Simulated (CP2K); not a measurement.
# IPEA1-xTB run of AlSiH3ClF (SMILES [F][AlH][SiH2]Cl)

Aim: the energy change on altering one bond length of AlSiH3ClF at IPEA1-xTB, from 2 runs. 

Program for the calculation: CP2K 2026.2.

1 further run of the same task is left out (it didn't finish).

**1. The molecule**

AlSiH3ClF: 7 atoms, total charge 0, spin state singlet. As SMILES, `[F][AlH][SiH2]Cl`. The shape comes from a force field and isn't a relaxed structure. This is one conformer, not always the lowest.

Bond lengths: F1–Al2 1.796 Å, Al2–Si3 2.345 Å, Si3–Cl4 2.068 Å, Al2–H5 1.613 Å, Si3–H6 1.486 Å, Si3–H7 1.523 Å. Angles: F1–Al2–Si3 120.2°, Al2–Si3–Cl4 112.5°, F1–Al2–H5 120.2°, Si3–Al2–H5 119.6°, Al2–Si3–H6 110.5°, Al2–Si3–H7 109.8°, Cl4–Si3–H6 109.6°, Cl4–Si3–H7 107.3°, H6–Si3–H7 107.1°.

**2. Energy and gradient at IPEA1-xTB**

gas.inp

```
&GLOBAL
  PROJECT_NAME gas
  RUN_TYPE ENERGY_FORCE
  PRINT_LEVEL MEDIUM
&END GLOBAL
&FORCE_EVAL
  METHOD QUICKSTEP
  &DFT
    &QS
      METHOD XTB
      EPS_DEFAULT 1.0E-10
      &XTB
        GFN_TYPE TBLITE
        &TBLITE
          METHOD IPEA1
        &END TBLITE
        CHECK_ATOMIC_CHARGES F
      &END XTB
    &END QS
    # no periodic images
    &POISSON
      PERIODIC NONE
      POISSON_SOLVER ANALYTIC
    &END POISSON
    &SCF
      SCF_GUESS ATOMIC
      EPS_SCF 1.0E-06
      MAX_SCF 150
      ADDED_MOS 8
      &DIAGONALIZATION
        ALGORITHM STANDARD
      &END DIAGONALIZATION
      &MIXING
        METHOD DIRECT_P_MIXING
        ALPHA 0.4
      &END MIXING
    &END SCF
    # extra output
    &PRINT
      &MOMENTS
        PERIODIC F
        REFERENCE COM
        MAX_MOMENT 1
      &END MOMENTS
      &MO ON
        ENERGIES T
        OCCUPATION_NUMBERS T
        NDIGITS 6
        &EACH
          QS_SCF 0
        &END EACH
        ADD_LAST NUMERIC
      &END MO
      &HIRSHFELD OFF
      &END HIRSHFELD
    &END PRINT
  &END DFT
  &SUBSYS
    &CELL
      ABC 11.8 12.1 11
      PERIODIC NONE
    &END CELL
    &COORD
      F     -1.731100    -1.666700     1.343800
      Al    -0.793000    -1.104200    -0.080100
      Si     0.636000     0.745500     0.105500
      Cl     0.188000     2.230900    -1.261400
      H     -0.898700    -1.891000    -1.484500
      H      0.586000     1.304300     1.481500
      H      2.074000     0.313100    -0.150300
    &END COORD
    &TOPOLOGY
      &CENTER_COORDINATES
      &END CENTER_COORDINATES
    &END TOPOLOGY
  &END SUBSYS
  # extra output
  &PRINT
    &FORCES ON
    &END FORCES
  &END PRINT
&END FORCE_EVAL
```

On the command line:

```bash
$ OMP_NUM_THREADS=1 cp2k.psmp gas.inp > gas.out
```

What it wrote:

```text
CP2K| version string:                                       CP2K version 2026.2
[...]
 GLOBAL| Method name                                                        CP2K
[...]
 GLOBAL| Run type                                                   ENERGY_FORCE
[...]
                             - Atoms:                                          7
[...]
                             - Spherical basis functions:                     38
[...]
 Number of electrons:                                                         24
[...]
  *** SCF run converged in    11 steps ***
[...]
  Fermi energy:                                                -0.29457453972944
[...]
 TB_DIPOLE| Moment [Debye]          2.17760728       1.70931093      -1.01789721
 TB_DIPOLE| Derivative [a.u.]       0.00000000       0.00000000       0.00000000
[...]
 ENERGY| Total FORCE_EVAL ( QS ) energy [hartree]            -14.821510357535089
 FORCES| Atomic forces [hartree/bohr]
 FORCES|   Atom     x               y               z               |f|
 FORCES|      1  1.43632927E-02  6.82876702E-03 -2.52927173E-02   2.98773792E-02
 FORCES|      2 -5.65499215E-03 -6.93388289E-03 -5.09169293E-03   1.02948048E-02
 FORCES|      3  8.86732324E-03  1.02917559E-02 -3.93651758E-03   1.41437559E-02
 FORCES|      4  8.77690537E-03 -2.41394017E-02  2.36464118E-02   3.49127137E-02
 FORCES|      5 -7.31589187E-03  9.71398613E-04  2.13964594E-02   2.26334788E-02
 FORCES|      6  5.51314629E-03 -6.69011853E-05 -1.61553374E-02   1.70702719E-02
 FORCES|      7 -2.45497836E-02  1.30482643E-02  5.43339396E-03   2.83279164E-02
 FORCES| Sum    -6.93889390E-17  1.54390389E-16 -1.72604986E-16
 FORCES| Total atomic force                                       2.41751315E-16
[...]
```

Wall time 0.46 s (1 thread of Arm Neoverse N1, shared host); peak memory 0.14 GiB.

**3. The distorted shape, same level**

mol.inp

```
&FORCE_EVAL
   METHOD Quickstep
   &DFT
      &QS
         METHOD XTB
         EPS_DEFAULT 1.0E-10
         &XTB
            GFN_TYPE TBLITE
            &TBLITE
               METHOD IPEA1
            &END TBLITE
            CHECK_ATOMIC_CHARGES F
         &END XTB
      &END QS
      &POISSON
         PERIODIC NONE
         POISSON_SOLVER ANALYTIC
      &END POISSON
      &SCF
         SCF_GUESS ATOMIC
         EPS_SCF 1.0E-06
         MAX_SCF 150
         ADDED_MOS 8
         &DIAGONALIZATION
            ALGORITHM STANDARD
         &END DIAGONALIZATION
         &MIXING
            METHOD DIRECT_P_MIXING
            ALPHA 0.4
         &END MIXING
      &END SCF
      &PRINT
         &MOMENTS
            PERIODIC F
            REFERENCE COM
            MAX_MOMENT 1
         &END MOMENTS
         &MO ON
            ENERGIES T
            OCCUPATION_NUMBERS T
            NDIGITS 6
            &EACH
               QS_SCF 0
            &END EACH
            ADD_LAST NUMERIC
         &END MO
         &HIRSHFELD OFF
         &END HIRSHFELD
      &END PRINT
   &END DFT
   &SUBSYS
      &CELL
         ABC 11.8 12.3 11
         PERIODIC NONE
      &END CELL
      &COORD
         F     -1.686302    -1.815233     1.480484
         Al    -0.748202    -1.252733     0.056584
         Si     0.680798     0.596967     0.242184
         Cl     0.188000     2.230900    -1.261400
         H     -0.853902    -2.039533    -1.347816
         H      0.630798     1.155767     1.618184
         H      2.118798     0.164567    -0.013616
      &END COORD
      &TOPOLOGY
         &CENTER_COORDINATES
         &END CENTER_COORDINATES
      &END TOPOLOGY
   &END SUBSYS
   &PRINT
      &FORCES ON
      &END FORCES
   &END PRINT
&END FORCE_EVAL

&GLOBAL
   PROJECT mol
   RUN_TYPE ENERGY_FORCE
   PRINT_LEVEL MEDIUM
&END GLOBAL
```

On the command line:

```bash
$ OMP_NUM_THREADS=1 cp2k.psmp -i mol.inp > mol.out 2>&1
```

What it wrote:

```text
CP2K| version string:                                       CP2K version 2026.2
[...]
 GLOBAL| Method name                                                        CP2K
[...]
 GLOBAL| Run type                                                   ENERGY_FORCE
[...]
                             - Atoms:                                          7
[...]
                             - Spherical basis functions:                     38
[...]
 Number of electrons:                                                         24
[...]
  *** SCF run converged in    13 steps ***
[...]
  Fermi energy:                                                -0.31707932528780
[...]
 TB_DIPOLE| Moment [Debye]          2.32524648       0.74253490      -0.31793660
 TB_DIPOLE| Derivative [a.u.]       0.00000000       0.00000000       0.00000000
[...]
 ENERGY| Total FORCE_EVAL ( QS ) energy [hartree]            -14.799219339281708
 FORCES| Atomic forces [hartree/bohr]
 FORCES|   Atom     x               y               z               |f|
 FORCES|      1  1.59068811E-02  7.98696090E-03 -2.60258410E-02   3.15303792E-02
 FORCES|      2 -7.98070128E-03 -6.66855834E-03 -7.89344845E-03   1.30563315E-02
 FORCES|      3  1.69713931E-03  3.06181246E-02 -2.30062556E-02   3.83358531E-02
 FORCES|      4  1.68182205E-02 -5.10413589E-02  4.82097793E-02   7.21959533E-02
 FORCES|      5 -6.69094706E-03  1.58298108E-03  2.28368022E-02   2.38494054E-02
 FORCES|      6  5.36100894E-03  2.13554728E-03 -1.78466874E-02   1.87564716E-02
 FORCES|      7 -2.51116015E-02  1.53863034E-02  3.72565094E-03   2.96852040E-02
 FORCES| Sum    -2.42861287E-17 -1.90819582E-17 -1.32706346E-16
 FORCES| Total atomic force                                       1.36253115E-16
[...]
```

Wall time 0.46 s (1 thread of Arm Neoverse N1, shared host); peak memory 0.14 GiB.

**4. What came out**

Level: IPEA1-xTB.

| quantity | value |
| --- | --- |
| first shape: total energy | -14.82151 Eh |
| first shape: dipole moment (from atomic charges alone) | 2.95 D |
| first shape: HOMO energy | -11.25 eV |
| first shape: LUMO energy | -7.12 eV |
| first shape: HOMO–LUMO gap | 4.13 eV |
| first shape: largest force on an atom | 1.795 eV/Å |
| distorted shape: total energy | -14.79922 Eh |
| distorted shape: dipole moment (from atomic charges alone) | 2.46 D |
| distorted shape: HOMO energy | -11.43 eV |
| distorted shape: LUMO energy | -7.73 eV |
| distorted shape: HOMO–LUMO gap | 3.70 eV |
| distorted shape: largest force on an atom | 3.712 eV/Å |
| energy change with the Si3–Cl4 bond stretched from 2.068 to 2.275 Å | 0.607 eV |

In words: With the Si3–Cl4 bond stretched from 2.068 to 2.275 Å the energy rises by 0.61 eV (58.5 kJ/mol). The first shape isn't relaxed at this level, so the change isn't measured from a minimum. The largest force (first shape) is 1.80 eV/Å: the shape isn't a stationary point for this species at this level. The dipole (first shape) comes from point charges on the atoms alone, without atomic dipoles, so it is partial. The dipole (distorted shape) comes from point charges on the atoms alone, without atomic dipoles, so it is partial.
